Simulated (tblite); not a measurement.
**Si2NH5O2F2 (SMILES O[SiH](O)N[SiH](F)F) at GFN1-xTB**

What is the energy difference between two shapes of Si2NH5O2F2 at GFN1-xTB? 

The results are computed with tblite 0.8.0.

9 further runs of the same task are left out: 1 that didn't finish, 8 set aside as unsound or not needed.

### 1 Starting point

The species is Si2NH5O2F2 (12 atoms), meant as a singlet with charge 0. As SMILES, `O[SiH](O)N[SiH](F)F`. The shape comes from a force field and isn't a relaxed structure. This is one conformer, not always the lowest.

Bond lengths: O1–Si2 1.671 Å, Si2–O3 1.653 Å, Si2–N4 1.658 Å, N4–Si5 1.696 Å, Si5–F6 1.584 Å, Si5–F7 1.598 Å, O1–H8 0.948 Å, Si2–H9 1.466 Å, O3–H10 0.937 Å, N4–H11 1.001 Å, Si5–H12 1.493 Å. Some angles: O1–Si2–O3 109.6°, O1–Si2–N4 103.9°, O3–Si2–N4 102.6°, Si2–N4–Si5 110.8°, N4–Si5–F6 108.9°, N4–Si5–F7 108.0°, F6–Si5–F7 112.9°, O1–Si2–H9 111.7°, O3–Si2–H9 112.4°, N4–Si2–H9 115.9°.

### 2 Energy and forces at GFN1-xTB

molecule.xyz reads:

```xyz
12

O     -2.054800     0.878500     0.645400
Si    -0.457900     0.402400     0.772000
O     -0.286600    -0.631800     2.050000
N     -0.234700    -0.596600    -0.532800
Si     1.125400    -0.121900    -1.428400
F      0.908900     1.360700    -1.942900
F      2.411200    -0.273600    -0.491300
H     -2.539100     0.418000    -0.027500
H      0.446200     1.553300     0.859200
H     -0.750400    -0.358500     2.816900
H     -0.000300    -1.511200    -0.201300
H      1.250000    -1.064300    -2.579900
```

job.py reads:

```python
# GFN1-xTB energy and gradient
import json
import numpy as np
from tblite.interface import Calculator
from tblite.interface import symbols_to_numbers

symbols = list(map(str, np.loadtxt("molecule.xyz", skiprows=2, usecols=0, dtype=str, ndmin=1)))
numbers = np.array(symbols_to_numbers(symbols))
positions = np.loadtxt("molecule.xyz", skiprows=2, usecols=(1, 2, 3), ndmin=2) / 0.52917721

xtb = Calculator("GFN1-xTB", numbers, positions, charge=0, uhf=0)
xtb.set("verbosity", 0)
result = xtb.singlepoint()

print(f"Energy: {result.get('energy'):.8f} Eh")
eps = np.atleast_2d(result.get("orbital-energies")) * 27.211386
occ = np.atleast_2d(result.get("orbital-occupations"))
filled = occ.sum(axis=0) if eps.shape[0] == 1 else occ[0]
homo = np.nonzero(filled > 0.5)[0].max()
print(f"HOMO {eps[0, homo]:.4f} eV")
if homo + 1 < eps.shape[1]:
    print(f"LUMO {eps[0, homo + 1]:.4f} eV, gap {eps[0, homo + 1] - eps[0, homo]:.4f} eV")
mu = result.get("dipole") * 2.541746
print(f"|mu|: {np.linalg.norm(mu):.4f} D, components " + " ".join(f"{c:.4f}" for c in mu))
q = result.get("charges")
g = result.get("gradient")
print("atom     charge      dE/dx        dE/dy        dE/dz   (Eh/bohr)")
for i, s in enumerate(symbols):
    print(f"{s:<2}{i + 1:<3} {q[i]:9.4f} {g[i, 0]:12.7f} {g[i, 1]:12.7f} {g[i, 2]:12.7f}")
print(f"gradient norm {np.linalg.norm(g):.6f} Eh/bohr")
out = {k: np.asarray(result.get(k)).tolist() for k in ("energy", "gradient", "charges", "dipole", "orbital-energies", "orbital-occupations")}
out.update(symbols=symbols, positions=(positions * 0.529177210903).tolist())
json.dump(out, open("results.json", "w"))
```

The run is started by

```bash
python job.py
```

The log of the run:

```text
Energy: -29.63323004 Eh
HOMO -11.0233 eV
LUMO -3.7904 eV, gap 7.2329 eV
|mu|: 2.0860 D, components -1.1315 -1.7019 0.4183
atom     charge      dE/dx        dE/dy        dE/dz   (Eh/bohr)
O 1     -0.5503   -0.0170543   -0.0040392   -0.0075655
Si2      0.5443    0.0237477   -0.0295087   -0.0426727
O 3     -0.5379   -0.0036574   -0.0121192    0.0102817
N 4     -0.4251   -0.0058058    0.0267918    0.0340875
Si5      0.5624   -0.0144174    0.0119999    0.0307688
F 6     -0.2316   -0.0061415    0.0027306    0.0017629
F 7     -0.2449   -0.0046261   -0.0037059    0.0099575
H 8      0.3591    0.0106703   -0.0029126    0.0045865
H 9     -0.0266    0.0118351    0.0053385   -0.0044655
H 10     0.3610    0.0056034    0.0033923   -0.0223509
H 11     0.2323    0.0038498    0.0172179   -0.0027278
H 12    -0.0428   -0.0040036   -0.0151854   -0.0116624
gradient norm 0.094108 Eh/bohr
```

Wall time 0.22 s (1 thread of Arm Neoverse N1, shared host).

### 3 The distorted shape, same level

xtb_job.py reads:

```python
"""GFN1-xTB energy and gradient with ASE"""
import json
import numpy as np
from ase.io.zmatrix import parse_zmatrix
from tblite.ase import TBLite
from ase.units import kJ, mol as mol_
from ase.units import Debye

atoms = parse_zmatrix("""
O
Si 1 1.781798
O 2 1.321588 1 117.73277
N 2 1.72339 3 108.364 1 -102.52212
Si 4 1.73059 2 110.14044 3 -117.20687
F 5 1.599528 4 107.22823 2 -64.90234
F 5 1.753459 6 108.77237 4 -118.06487
H 1 0.857798 2 111.94231 3 -91.53432
H 2 1.718618 3 116.51565 4 -129.13172
H 3 1.108166 2 126.58361 9 79.79035
H 4 1.020471 2 95.29141 3 -14.41848
H 5 1.347202 6 115.36962 4 117.10616
""")
start = atoms.get_positions()

atoms.calc = TBLite(method="GFN1-xTB")
print(f"E: {atoms.get_potential_energy() / (kJ / mol_):.6f} kJ/mol")
print(f"Dipole: {np.linalg.norm(atoms.get_dipole_moment()) / Debye:.4f} D")
print("Charges:", np.round(atoms.get_charges(), 4))
print("Forces (eV/angstrom):")
for a, F in zip(atoms, atoms.get_forces()):
    print(f"{a.symbol:<2} {F[0]:11.6f} {F[1]:11.6f} {F[2]:11.6f}")
json.dump(dict(energy=atoms.get_potential_energy(), forces=atoms.get_forces().tolist(), dipole=atoms.get_dipole_moment().tolist(), charges=atoms.get_charges().tolist(),
               symbols=atoms.get_chemical_symbols(), start=start.tolist(), final=atoms.positions.tolist()), open("results.json", "w"))
```

The run is started by

```bash
python xtb_job.py
```

The log of the run:

```text
------------------------------------------------------------
  cycle        total energy    energy error   density error
------------------------------------------------------------
      1     -29.05145906339  -2.9339255E+01   7.0719592E-01
      2     -29.44127670624  -3.8981764E-01   3.5161502E-01
      3     -29.44639228478  -5.1155785E-03   1.5261511E-01
      4     -29.45735143726  -1.0959152E-02   4.7751296E-02
      5     -29.46245630127  -5.1048640E-03   1.7343218E-02
      6     -29.46391501522  -1.4587139E-03   4.6474318E-03
      7     -29.46394276673  -2.7751514E-05   3.8646039E-03
      8     -29.46399276255  -4.9995818E-05   1.8956758E-03
      9     -29.46400805942  -1.5296863E-05   7.4988735E-05
     10     -29.46400807398  -1.4563259E-08   1.6880519E-05
------------------------------------------------------------

 total:                                   0.012 sec
E: -77357.742555 kJ/mol
Dipole: 5.2507 D
Charges: [-0.6083  0.5413 -0.4118 -0.4315  0.5615 -0.2269 -0.3036  0.3581 -0.0608
  0.376   0.2216 -0.0155]
Forces (eV/angstrom):
O     4.510260    0.605587   -7.224174
Si  -14.495109  -24.885457   -1.984355
O    10.910594   27.117145   -3.826427
N     1.740355   -0.496034    0.966367
Si    1.145641    0.609639   -2.962612
F     0.577364    0.079725    0.534721
F    -2.134970   -0.735537    1.265036
H    -3.050612   -0.397679    6.273463
H    -0.950399    1.864312    1.588058
H     1.353618   -2.921132    2.771159
H    -0.142338    0.131784    0.792894
H     0.535597   -0.972353    1.805871
```

Run time: 0.86 s. Hardware: 1 thread of Arm Neoverse N1, shared host.

### 4 What came out

At GFN1-xTB:

```
                                 quantity         value
                first shape: total energy  -29.63323 Eh
               first shape: dipole moment        2.09 D
                 first shape: HOMO energy     -11.02 eV
                 first shape: LUMO energy      -3.79 eV
               first shape: HOMO–LUMO gap       7.23 eV
    first shape: largest force on an atom    2.934 eV/Å
            distorted shape: total energy  -29.46401 Eh
           distorted shape: dipole moment        5.25 D
distorted shape: largest force on an atom   29.479 eV/Å
   energy change with the atoms displaced      4.605 eV
```

**Reading.** With the atoms displaced the energy rises by 4.60 eV (106 kcal/mol). The first shape isn't relaxed at this level, so the change isn't measured from a minimum. The largest force (first shape) is 2.93 eV/Å: the shape isn't a stationary point for this species at this level. Mulliken charges (first shape) run from -0.55 on O1 to +0.56 on Si5.
